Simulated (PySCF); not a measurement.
# C3H10SSi (SMILES C[SiH2]CCS) at 4 levels

Wanted: a comparison of 4 runs (HF/def2-SVP, B3LYP/6-31G*, PBE0/def2-SVP, SVWN5/def2-SVPD) of C3H10SSi. Input form: a Python script.

The calculation is run with PySCF 2.14.0.

**1. The structure to begin with**

C3H10SSi has 15 atoms, charge 0, and is taken as a singlet. SMILES: `C[SiH2]CCS`. The coordinates come from a GFN2-xTB relaxation. This is one conformer, not always the lowest.

Bond lengths: C1–Si2 1.899 Å, Si2–C3 1.911 Å, C3–C4 1.519 Å, C4–S5 1.828 Å, C1–H6 1.086 Å, C1–H7 1.087 Å, C1–H8 1.087 Å, Si2–H9 1.466 Å, Si2–H10 1.469 Å, C3–H11 1.093 Å, C3–H12 1.091 Å, C4–H13 1.092 Å, C4–H14 1.090 Å, S5–H15 1.330 Å. Some angles: C1–Si2–C3 109.2°, Si2–C3–C4 115.8°, C3–C4–S5 113.5°, C1–Si2–H9 110.5°, C1–Si2–H10 109.7°, C3–Si2–H9 107.1°, C3–Si2–H10 110.9°, Si2–C1–H6 110.7°, Si2–C1–H7 112.2°, Si2–C1–H8 111.4°.

**2. Energy and forces at HF/def2-SVP (run 1)**

The input, run.py:

```python
# C[SiH2]CCS
from pyscf import gto

system = gto.M(
    atom=[
    ('C', (-0.842150, -1.454860, 1.064650)),
    ('Si', (0.833250, -0.605610, 0.786330)),
    ('C', (0.850470, 0.196590, -0.948490)),
    ('C', (-0.337970, 1.082940, -1.279450)),
    ('S', (-0.382160, 2.633030, -0.311000)),
    ('H', (-0.850180, -1.988890, 2.009700)),
    ('H', (-1.663620, -0.743200, 1.088940)),
    ('H', (-1.055910, -2.176090, 0.280030)),
    ('H', (1.920170, -1.589420, 0.816980)),
    ('H', (1.057340, 0.402130, 1.831360)),
    ('H', (0.886300, -0.595310, -1.701480)),
    ('H', (1.764850, 0.778790, -1.072200)),
    ('H', (-0.295500, 1.425900, -2.315000)),
    ('H', (-1.285250, 0.567340, -1.123010)),
    ('H', (-0.599630, 2.066670, 0.872670)),
],
    max_memory=1860,
    charge=0,
    basis='def2-svp',
    verbose=4,
)

mf = system.RHF()
mf.conv_tol = 1e-10
mf.kernel()
if not mf.converged:
    mf = mf.newton().run(mf.mo_coeff, mf.mo_occ)

e_tot = mf.e_tot
print('E = %.10f Eh' % e_tot)
grad = mf.nuc_grad_method().kernel()
mf.analyze()
```

On the command line:

```bash
$ OMP_NUM_THREADS=1 python run.py
```

Log:

```text
PySCF version 2.14.0

[... 86 lines left out ...]
Nuclear Repulsion Energy =             288.720807421506208
[... 13 lines left out ...]
MO #8   energy= -6.62986911997     occ= 2
[... 11 lines left out ...]
MO #20  energy= -0.596539234467878 occ= 2
[... 11 lines left out ...]
MO #32  energy= 0.193686907581629  occ= 0
[... 11 lines left out ...]
MO #44  energy= 0.429567600654076  occ= 0
[... 11 lines left out ...]
MO #56  energy= 0.751661986429651  occ= 0
[... 11 lines left out ...]
MO #68  energy= 0.936919254750928  occ= 0
[... 11 lines left out ...]
MO #80  energy= 1.21844279030119   occ= 0
[... 11 lines left out ...]
MO #92  energy= 1.8639631852325    occ= 0
[... 11 lines left out ...]
MO #104 energy= 2.19032007197432   occ= 0
[... 11 lines left out ...]
MO #116 energy= 2.67873536289181   occ= 0
[... 11 lines left out ...]
MO #128 energy= 3.38740701355263   occ= 0
[... 107 lines left out ...]
pop of  10 H 2px          0.00006
pop of  10 H 2py          0.00079
pop of  10 H 2pz          0.00094
pop of  11 H 1s           0.89861
pop of  11 H 2s           0.00844
pop of  11 H 2px          0.00115
pop of  11 H 2py          0.00051
pop of  11 H 2pz          0.00013
pop of  12 H 1s           0.89334
pop of  12 H 2s           0.00924
pop of  12 H 2px          0.00004
pop of  12 H 2py          0.00014
pop of  12 H 2pz          0.00173
pop of  13 H 1s           0.90326
pop of  13 H 2s           0.00854
pop of  13 H 2px          0.00156
pop of  13 H 2py          0.00040
pop of  13 H 2pz          0.00009
pop of  14 H 1s           0.93519
pop of  14 H 2s           0.00842
pop of  14 H 2px          0.00113
pop of  14 H 2py          0.00114
pop of  14 H 2pz          0.00527
 ** Mulliken atomic charges  **
charge of    0C =     -0.51469
charge of    1Si =      0.76882
charge of    2C =     -0.39061
charge of    3C =     -0.15830
charge of    4S =     -0.08762
charge of    5H =      0.09789
charge of    6H =      0.09239
charge of    7H =      0.09425
charge of    8H =     -0.15218
charge of    9H =     -0.15509
charge of   10H =      0.08345
charge of   11H =      0.09116
charge of   12H =      0.09551
charge of   13H =      0.08615
charge of   14H =      0.04886
Dipole moment(X, Y, Z, Debye): -0.37409, -1.76635, -0.25964
```

Wall time 22 s (1 thread of Intel Xeon at 2.70GHz, shared host); peak memory 0.38 GiB.

**3. Energy and gradient at B3LYP/6-31G(d) (Cartesian functions) (run 2)**

The input, job.py:

```python
# C[SiH2]CCS
import pyscf.grad
from pyscf import gto, dft

system = gto.M(
    atom=[
    ('C', (-0.842150, -1.454860, 1.064650)),
    ('Si', (0.833250, -0.605610, 0.786330)),
    ('C', (0.850470, 0.196590, -0.948490)),
    ('C', (-0.337970, 1.082940, -1.279450)),
    ('S', (-0.382160, 2.633030, -0.311000)),
    ('H', (-0.850180, -1.988890, 2.009700)),
    ('H', (-1.663620, -0.743200, 1.088940)),
    ('H', (-1.055910, -2.176090, 0.280030)),
    ('H', (1.920170, -1.589420, 0.816980)),
    ('H', (1.057340, 0.402130, 1.831360)),
    ('H', (0.886300, -0.595310, -1.701480)),
    ('H', (1.764850, 0.778790, -1.072200)),
    ('H', (-0.295500, 1.425900, -2.315000)),
    ('H', (-1.285250, 0.567340, -1.123010)),
    ('H', (-0.599630, 2.066670, 0.872670)),
],
    verbose=4,
    spin=0,
    max_memory=1860,
    cart=True,
    basis='6-31g*',
)

calc0 = dft.RKS(system, xc='b3lyp')
calc0.grids.level = 5
calc0.conv_tol = 1e-10
calc0.kernel()
if not calc0.converged:
    calc0 = calc0.newton().run(calc0.mo_coeff, calc0.mo_occ)

etot = calc0.e_tot
print('Final energy', etot)
grad = calc0.Gradients().kernel()
calc0.analyze()
```

On the command line:

```bash
$ OMP_NUM_THREADS=1 python job.py
```

Log:

```text
PySCF version 2.14.0

[... 84 lines left out ...]
converged SCF energy = -808.026780229525
[... 24 lines left out ...]
MO #3   energy= -10.221708654179   occ= 2
[... 9 lines left out ...]
MO #13  energy= -3.63070474120417  occ= 2
[... 9 lines left out ...]
MO #23  energy= -0.3935709034324   occ= 2
[... 9 lines left out ...]
MO #33  energy= 0.0821109182485431 occ= 0
[... 9 lines left out ...]
MO #43  energy= 0.228722350233491  occ= 0
[... 9 lines left out ...]
MO #53  energy= 0.522432551305412  occ= 0
[... 9 lines left out ...]
MO #63  energy= 0.768507942267496  occ= 0
[... 9 lines left out ...]
MO #73  energy= 0.947430760537932  occ= 0
[... 9 lines left out ...]
MO #83  energy= 1.51384853609681   occ= 0
[... 9 lines left out ...]
MO #93  energy= 2.25232027207227   occ= 0
[... 9 lines left out ...]
MO #103 energy= 4.37113612268356   occ= 0
[... 82 lines left out ...]
pop of  4  S 3dyy         0.00344
pop of  4  S 3dyz         0.00942
pop of  4  S 3dzz         0.00358
pop of  5  H 1s           0.87529
pop of  5  H 2s           0.00707
pop of  6  H 1s           0.88216
pop of  6  H 2s           0.00668
pop of  7  H 1s           0.87991
pop of  7  H 2s           0.00694
pop of  8  H 1s           1.10106
pop of  8  H 2s           0.00265
pop of  9  H 1s           1.10554
pop of  9  H 2s           0.00261
pop of  10  H 1s          0.88802
pop of  10  H 2s          0.00705
pop of  11  H 1s          0.87973
pop of  11  H 2s          0.00748
pop of  12  H 1s          0.87611
pop of  12  H 2s          0.00811
pop of  13  H 1s          0.88663
pop of  13  H 2s          0.00799
pop of  14  H 1s          0.91860
pop of  14  H 2s          0.00764
 ** Mulliken atomic charges  **
charge of    0C =     -0.54813
charge of    1Si =      0.62578
charge of    2C =     -0.41022
charge of    3C =     -0.21747
charge of    4S =     -0.09269
charge of    5H =      0.11765
charge of    6H =      0.11116
charge of    7H =      0.11315
charge of    8H =     -0.10371
charge of    9H =     -0.10814
charge of   10H =      0.10493
charge of   11H =      0.11279
charge of   12H =      0.11578
charge of   13H =      0.10538
charge of   14H =      0.07376
Dipole moment(X, Y, Z, Debye): -0.43467, -1.91955, -0.32991
```

Run time: 57 s. Hardware: 1 thread of Intel Xeon at 2.70GHz, shared host; peak memory 1 GiB.

Run 3 isn't shown in full; the table further down has it.

**4. Energy and forces at SVWN5/def2-SVPD (run 4)**

run.py, as its differences from that of step 2:

```diff
@@ -1,6 +1,5 @@
-# C[SiH2]CCS
-from pyscf import gto
+from pyscf import gto, dft
 
-system = gto.M(
-    atom=[
+system = gto.Mole()
+system.atom = [
     ('C', (-0.842150, -1.454860, 1.064650)),
@@ -20,11 +19,11 @@
     ('H', (-0.599630, 2.066670, 0.872670)),
-],
-    max_memory=1860,
-    charge=0,
-    basis='def2-svp',
-    verbose=4,
-)
+]
+system.basis = 'def2-svpd'
+system.max_memory = 1860
+system.verbose = 3
+system.build()
 
-mf = system.RHF()
+mf = dft.RKS(system, xc='svwn')
 mf.conv_tol = 1e-10
+mf.grids.level = 5
 mf.kernel()
@@ -33,4 +32,4 @@
 
-e_tot = mf.e_tot
-print('E = %.10f Eh' % e_tot)
+energy = mf.e_tot
+print('Final energy', energy)
 grad = mf.nuc_grad_method().kernel()
```

On the command line:

```bash
$ OMP_NUM_THREADS=1 python run.py
```

Log:

```text
converged SCF energy = -804.053199280518
[... 24 lines left out ...]
MO #15  energy= -0.642673206268607 occ= 2
[... 15 lines left out ...]
MO #31  energy= -0.0119945944301647 occ= 0
[... 15 lines left out ...]
MO #47  energy= 0.113628176475318  occ= 0
[... 15 lines left out ...]
MO #63  energy= 0.261311457607096  occ= 0
[... 15 lines left out ...]
MO #79  energy= 0.358483121240314  occ= 0
[... 15 lines left out ...]
MO #95  energy= 0.474589016124206  occ= 0
[... 15 lines left out ...]
MO #111 energy= 0.730822651266449  occ= 0
[... 15 lines left out ...]
MO #127 energy= 0.947548266678108  occ= 0
[... 15 lines left out ...]
MO #143 energy= 1.27894901847455   occ= 0
[... 15 lines left out ...]
MO #159 energy= 1.8140974592211    occ= 0
[... 15 lines left out ...]
MO #175 energy= 2.24449315809286   occ= 0
[... 15 lines left out ...]
MO #191 energy= 3.09503014950469   occ= 0
[... 16 lines left out ...]
Dipole moment(X, Y, Z, Debye): -0.36690, -1.82035, -0.44776
```

Wall time 1.7 min (1 thread of Intel Xeon at 2.70GHz, shared host); peak memory 2 GiB.

**5. Overview of the runs**

```csv
run,level,Cartesian functions,integration grid,energy (Eh),dipole moment (D),HOMO energy (eV),LUMO energy (eV),wall time
1,HF/def2-SVP,no,–,-805.591750,1.82,-9.61,3.96,22 s
2,B3LYP/6-31G* (Cartesian functions),yes,5,-808.026780,2.00,-6.39,0.60,57 s
3,PBE0/def2-SVP,no,5,-807.311437,1.78,-6.63,0.74,68 s
4,SVWN5/def2-SVPD,no,5,-804.053199,1.91,-5.71,-0.89,1.7 min
```

**6. Summary of results**

| quantity | value |
| --- | --- |
| run 4: total energy | -804.05320 Eh |
| run 4: dipole moment | 1.91 D |
| run 4: HOMO energy | -5.71 eV |
| run 4: LUMO energy | -0.89 eV |
| run 4: HOMO–LUMO gap | 4.82 eV |
| run 4: largest force on an atom | 1.481 eV/Å |

What this shows: The dipole moment (its size) runs from 1.78 D (PBE0/def2-SVP) to 2.00 D (B3LYP/6-31G*). The two ends differ in method and basis. The HOMO–LUMO gap runs from 4.82 eV (SVWN5/def2-SVPD) to 13.56 eV (HF/def2-SVP). Totals of different functionals can't be ranked against each other. All runs together took 4.1 min, the longest 1.7 min.
